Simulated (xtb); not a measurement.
**CH3Se2 (SMILES C[Se][Se]), step by step**

Aim: a geometry optimisation (doublet CH3Se2, GFN2-xTB), then a geometry optimisation (singlet GaH2OF, GFN2-xTB), then a structure relaxation (doublet CH5FGaOSe2, GFN2-xTB) of CH3Se2 and its partners. 

Program for the calculation: xtb 6.7.1.

1 further run of the same task is left out (it didn't finish).

## 1. The system as given

CH3Se2: 6 atoms, total charge 0, spin state doublet. As SMILES, `C[Se][Se]`. The shape comes from GFN2-xTB, which is rough for such elements, and wasn't checked as a minimum. The run starts from this shape.

Bond lengths: C1–Se2 1.971 Å, Se2–Se3 2.212 Å, C1–H4 1.087 Å, C1–H5 1.085 Å, C1–H6 1.087 Å. Angles: C1–Se2–Se3 102.3°, Se2–C1–H4 109.0°, Se2–C1–H5 107.9°, Se2–C1–H6 108.9°, H4–C1–H5 110.4°, H4–C1–H6 110.1°, H5–C1–H6 110.4°.

## 2. A geometry optimisation at GFN2-xTB (run 1)

The input, .CHRG:

```
0
```

The input, .UHF:

```
1
```

The input, struc.xyz:

```xyz
6

C     -0.39563     0.42346    -0.33078
Se    -0.07308    -0.60391     1.32028
Se     1.83215    -1.63409     0.87036
H      0.43103     1.11216    -0.48550
H     -1.32542     0.96917    -0.20723
H     -0.46905    -0.26678    -1.16713
```

Command:

```
xtb struc.xyz --gfn 2 -o tight --parallel 1 > xtb.out
```

Standard output:

```text
* xtb version 6.7.1
[...]
          :  # basis functions                  27          :
[...]
          :  # electrons                        19          :
[...]
          :  Hamiltonian                  GFN2-xTB          :
[...]
          :  net charge                          0          :
          :  unpaired electrons                  1          :
[...]
   *** convergence criteria satisfied after 12 iterations ***
[...]
   *** GEOMETRY OPTIMIZATION CONVERGED AFTER 1 ITERATIONS ***
[...]
   *** convergence criteria satisfied after 3 iterations ***
[...]
         ::                     SUMMARY                     ::
         :::::::::::::::::::::::::::::::::::::::::::::::::::::
         :: total energy             -10.035535007175 Eh    ::
         :: gradient norm              0.000281506356 Eh/a0 ::
         :: HOMO-LUMO gap              3.610974496652 eV    ::
         ::.................................................::
         :: SCC energy               -10.096751778786 Eh    ::
         :: -> isotropic ES            0.002436994145 Eh    ::
         :: -> anisotropic ES          0.000588511789 Eh    ::
         :: -> anisotropic XC          0.004277597721 Eh    ::
         :: -> dispersion             -0.003518382940 Eh    ::
         :: repulsion energy           0.061216771611 Eh    ::
         :: add. restraining           0.000000000000 Eh    ::
         :: total charge              -0.000000000000 e     ::
         :::::::::::::::::::::::::::::::::::::::::::::::::::::
[...]
          | TOTAL ENERGY              -10.035535007175 Eh   |
          | GRADIENT NORM               0.000281506356 Eh/α |
          | HOMO-LUMO GAP               3.610974496652 eV   |
           -------------------------------------------------
[...]
```

Standard error:

```text
normal termination of xtb
```

It also wrote xtbopt.xyz:

```text
6
 energy: -10.035535007175 gnorm: 0.000281506356 xtb: 6.7.1
C           -0.39563000000000        0.42346000000000       -0.33078000000000
Se          -0.07308000000000       -0.60391000000000        1.32028000000000
Se           1.83215000000000       -1.63409000000000        0.87036000000000
H            0.43103000000000        1.11216000000000       -0.48550000000000
H           -1.32542000000000        0.96917000000000       -0.20723000000000
H           -0.46905000000000       -0.26678000000000       -1.16713000000000
```

It took 0.038 s on 1 thread of Intel Xeon 6975P-C (Granite Rapids), shared host.

## 3. GaH2OF: a geometry optimisation at GFN2-xTB (run 2)

The input, start.xyz:

```xyz
5
FGaH2O
O     -1.13040    -0.58870    -0.28380
Ga     0.38370     0.28050     0.01560
F      0.43830     1.77780    -0.88120
H     -1.21060    -1.42070     0.18720
H      1.56900    -0.12260     0.92090
```

Command:

```
xtb start.xyz --gfn2 -o tight -u 0 > xtb.out
```

Standard output:

```text
* xtb version 6.7.1
[...]
          :  # basis functions                  20          :
[...]
          :  # electrons                        18          :
[...]
          :  Hamiltonian                  GFN2-xTB          :
[...]
          :  net charge                          0          :
          :  unpaired electrons                  0          :
[...]
   *** convergence criteria satisfied after 10 iterations ***
[...]
   *** GEOMETRY OPTIMIZATION CONVERGED AFTER 11 ITERATIONS ***
[...]
   *** convergence criteria satisfied after 3 iterations ***
[...]
         ::                     SUMMARY                     ::
         :::::::::::::::::::::::::::::::::::::::::::::::::::::
         :: total energy             -11.108127982405 Eh    ::
         :: gradient norm              0.000097201904 Eh/a0 ::
         :: HOMO-LUMO gap              5.346773118713 eV    ::
         ::.................................................::
         :: SCC energy               -11.142341859404 Eh    ::
         :: -> isotropic ES            0.060459509131 Eh    ::
         :: -> anisotropic ES          0.001226671304 Eh    ::
         :: -> anisotropic XC         -0.000595564600 Eh    ::
         :: -> dispersion             -0.001393911848 Eh    ::
         :: repulsion energy           0.034213876999 Eh    ::
         :: add. restraining           0.000000000000 Eh    ::
         :: total charge              -0.000000000000 e     ::
         :::::::::::::::::::::::::::::::::::::::::::::::::::::
[...]
          | TOTAL ENERGY              -11.108127982405 Eh   |
          | GRADIENT NORM               0.000097201904 Eh/α |
          | HOMO-LUMO GAP               5.346773118713 eV   |
           -------------------------------------------------
[...]
```

Standard error:

```text
normal termination of xtb
```

It also wrote xtbopt.xyz:

```text
5
 energy: -11.108127982405 gnorm: 0.000097201904 xtb: 6.7.1
O           -1.03324656434444       -0.61541563921002       -0.21336517011843
Ga           0.41529106984857        0.26516687142491        0.04248662805642
F            0.43438770100743        1.74071196456382       -0.86041200601875
H           -1.39198694321681       -1.44155768358724        0.09968320305761
H            1.62555473670525       -0.02260551319147        0.89030734502315
```

Wall time 0.038 s (1 thread of Intel Xeon 6975P-C (Granite Rapids), shared host).

Steps, from the record of the run:

| step | energy from the first frame kept (eV) |
| --- | --- |
| 0 | 0.0000 |
| 1 | -0.0262 |
| 2 | -0.0544 |
| 3 | -0.0609 |
| 4 | -0.0676 |
| 5 | -0.0695 |
| 6 | -0.0710 |
| 7 | -0.0716 |
| 8 | -0.0720 |
| 9 | -0.0720 |
| 10 | -0.0720 |

After the run. Bond lengths: O1–Ga2 1.714 Å, Ga2–F3 1.730 Å, O1–H4 0.954 Å, Ga2–H5 1.505 Å. Angles: O1–Ga2–F3 111.7°, O1–Ga2–H5 131.7°, F3–Ga2–H5 116.6°, Ga2–O1–H4 135.6°.

## 4. CH5FGaOSe2: a structure relaxation at GFN2-xTB (run 3)

The input, detailed.inp:

```
$chrg 0
$spin 1
$end
```

The input, geom.xyz:

```xyz
11

C     -0.39563000     0.42346000    -0.33078000
Se    -0.07308000    -0.60391000     1.32028000
Se     1.83215000    -1.63409000     0.87036000
H      0.43103000     1.11216000    -0.48550000
H     -1.32542000     0.96917000    -0.20723000
H     -0.46905000    -0.26678000    -1.16713000
O      3.35191000    -4.16097000    -1.99057000
Ga     1.61727000    -4.27350000    -1.64998000
F      1.30128000    -5.40414000    -0.35733000
H      3.57962000    -3.55075000    -2.69504000
H      0.44663000    -3.52882000    -2.32972000
```

Command:

```
xtb geom.xyz --opt tight --input detailed.inp --gfn 2 -P 1 | tee out.txt
```

Standard output:

```text
* xtb version 6.7.1
[...]
          :  # basis functions                  47          :
[...]
          :  # electrons                        37          :
[...]
          :  Hamiltonian                  GFN2-xTB          :
[...]
          :  net charge                          0          :
          :  unpaired electrons                  1          :
[...]
   *** convergence criteria satisfied after 13 iterations ***
[...]
   *** GEOMETRY OPTIMIZATION CONVERGED AFTER 107 ITERATIONS ***
[...]
   *** convergence criteria satisfied after 3 iterations ***
[...]
         ::                     SUMMARY                     ::
         :::::::::::::::::::::::::::::::::::::::::::::::::::::
         :: total energy             -21.170953451098 Eh    ::
         :: gradient norm              0.000135272418 Eh/a0 ::
         :: HOMO-LUMO gap              3.336115598815 eV    ::
         ::.................................................::
         :: SCC energy               -21.263570045662 Eh    ::
         :: -> isotropic ES            0.075355256427 Eh    ::
         :: -> anisotropic ES         -0.004144914393 Eh    ::
         :: -> anisotropic XC          0.001841558647 Eh    ::
         :: -> dispersion             -0.009287358865 Eh    ::
         :: repulsion energy           0.092616594563 Eh    ::
         :: add. restraining           0.000000000000 Eh    ::
         :: total charge              -0.000000000000 e     ::
         :::::::::::::::::::::::::::::::::::::::::::::::::::::
[...]
          | TOTAL ENERGY              -21.170953451098 Eh   |
          | GRADIENT NORM               0.000135272418 Eh/α |
          | HOMO-LUMO GAP               3.336115598815 eV   |
           -------------------------------------------------
[...]
```

Standard error:

```text
normal termination of xtb
```

Run time: 0.72 s. Hardware: 1 thread of Intel Xeon 6975P-C (Granite Rapids), shared host.

Steps, from the record of the run:

| step | energy from the first frame kept (eV) |
| --- | --- |
| 0 | 0.0000 |
| 5 | -0.2931 |
| 10 | -0.3568 |
| 15 | -0.3664 |
| 20 | -0.3747 |
| 25 | -0.3807 |
| 30 | -0.3855 |
| 35 | -0.3940 |
| 40 | -0.4023 |
| 45 | -0.4077 |
| 50 | -0.4239 |
| 55 | -0.5022 |
| 60 | -0.5457 |
| 65 | -0.5531 |
| 70 | -0.5561 |
| 75 | -0.5506 |
| 80 | -0.5636 |
| 85 | -0.5727 |
| 90 | -0.5833 |
| 95 | -0.5875 |
| 100 | -0.5887 |
| 105 | -0.5891 |
| 106 | -0.5891 |

After the run. Bond lengths: C1–Se2 1.962 Å, Se2–Se3 2.243 Å, Se3–Ga8 2.629 Å, O7–Ga8 1.724 Å, Ga8–F9 1.776 Å, C1–H4 1.088 Å, C1–H5 1.086 Å, C1–H6 1.088 Å, O7–H10 0.952 Å, Ga8–H11 1.513 Å. Some angles: C1–Se2–Se3 104.0°, Se2–Se3–Ga8 106.8°, Se3–Ga8–O7 91.8°, Se3–Ga8–F9 102.0°, O7–Ga8–F9 116.8°, Se2–C1–H4 109.1°, Se2–C1–H5 107.6°, Se2–C1–H6 109.1°, Se3–Ga8–H11 107.1°, O7–Ga8–H11 123.1°.

## 5. What came out

| quantity | value |
| --- | --- |
| run 1, GFN2-xTB: total energy at the end | -10.03554 Eh |
| run 1, GFN2-xTB: dipole moment | 3.65 D |
| run 1, GFN2-xTB: HOMO energy (partly filled) | -9.86 eV |
| run 1, GFN2-xTB: LUMO energy | -6.24 eV |
| run 1, GFN2-xTB: dispersion energy | -9.24 kJ/mol |
| run 1, GFN2-xTB: mean polarisability (D4 model) | 66.9 bohr³ |
| GaH2OF: total energy at the end | -11.10813 Eh |
| GaH2OF: dipole moment | 4.18 D |
| GaH2OF: HOMO energy | -12.85 eV |
| GaH2OF: LUMO energy | -7.50 eV |
| GaH2OF: HOMO–LUMO gap | 5.35 eV |
| GaH2OF: dispersion energy | -3.66 kJ/mol |
| GaH2OF: mean polarisability (D4 model) | 46.4 bohr³ |
| CH5FGaOSe2: total energy at the end | -21.17095 Eh |
| CH5FGaOSe2: dipole moment | 3.46 D |
| CH5FGaOSe2: HOMO energy (partly filled) | -10.58 eV |
| CH5FGaOSe2: LUMO energy | -7.25 eV |
| CH5FGaOSe2: dispersion energy | -24.38 kJ/mol |
| CH5FGaOSe2: mean polarisability (D4 model) | 113.8 bohr³ |

In words: The optimisation (GaH2OF) took 11 steps and changed the energy by -0.072 eV. Mulliken charges (GaH2OF) run from -0.42 on O1 to +0.34 on H4. The optimisation (CH5FGaOSe2) took 107 steps and changed the energy by -0.589 eV. Mulliken charges (CH5FGaOSe2) run from -0.45 on O7 to +0.31 on H10.
